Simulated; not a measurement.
# BiN: the cost of one run

Method: DFT PBE, scalar-relativistic, plane waves, PAW.

4 further runs of the same task are left out: 1 that didn't finish, 3 set aside as unsound or not needed.

## (1) The structure to begin with

It takes space group F-43m (No. 216, cubic). Conventional cell: a = 4.548 Å, b = 4.548 Å, c = 4.548 Å, α = 90.00°, β = 90.00°, γ = 90.00°. Ga (site symmetry -43m) has 4 N at 1.97 Å as nearest neighbours. N (site symmetry -43m) is surrounded by 4 Ga at 1.97 Å.

As a file:

```cif
data_structure
_symmetry_space_group_name_H-M 'F-43m'
_symmetry_Int_Tables_number 216
_cell_length_a 4.5485
_cell_length_b 4.5485
_cell_length_c 4.5485
_cell_angle_alpha 90.000
_cell_angle_beta 90.000
_cell_angle_gamma 90.000
_cell_volume 94.10
loop_
_atom_site_label
_atom_site_type_symbol
_atom_site_symmetry_multiplicity
_atom_site_Wyckoff_symbol
_atom_site_fract_x
_atom_site_fract_y
_atom_site_fract_z
_atom_site_occupancy
Ga1 Ga 4 a 0.00000 0.00000 0.00000 1
N1 N 4 c 0.25000 0.25000 0.25000 1
```

It goes back to an entry of the Materials Project.

It is the result of an earlier relaxation at this level (volume 11.76 Å³/atom; gap on the mesh: 1.54 eV).

## (2) Swap Ga → Bi

The start of BiN: fractional positions of relaxed GaN, cell scaled by 1.085, a guess from tabulated radii.

## (3) Quick check of gap, pressure and forces (BiN)

The input, input.yaml:

```yaml
crystal:
  lattice:
    - [0.0, 2.466907193, 2.466907193]
    - [2.466907193, 0.0, 2.466907193]
    - [2.466907193, 2.466907193, 0.0]
  atoms:
    - { symbol: Bi, position: [0.0, 0.0, 0.0] }
    - { symbol: "N", position: [0.75, 0.75, 0.75] }
basis:
  ecutwfc: 420
kpoints:
  mp_grid: { grid: [6, 6, 6] }
hamiltonian:
  xc: pbe
scf:
  occupations: { method: gaussian, width: 0.1 }
output:
  forces: true
  stress: true
  eigenvalues: true
```

The run is started by

```sh
dft run input.yaml --threads 1 --pin off --max-ram 2560MiB --backend cpu --events-out ev --progress --plain --runs-dir out
```

What time and memory should one allow on 1 thread of Intel Xeon Platinum 8259CL at 2.50GHz (Skylake/Cascade Lake), shared host?

About 1.1 s, with a peak of 0.34 GiB.
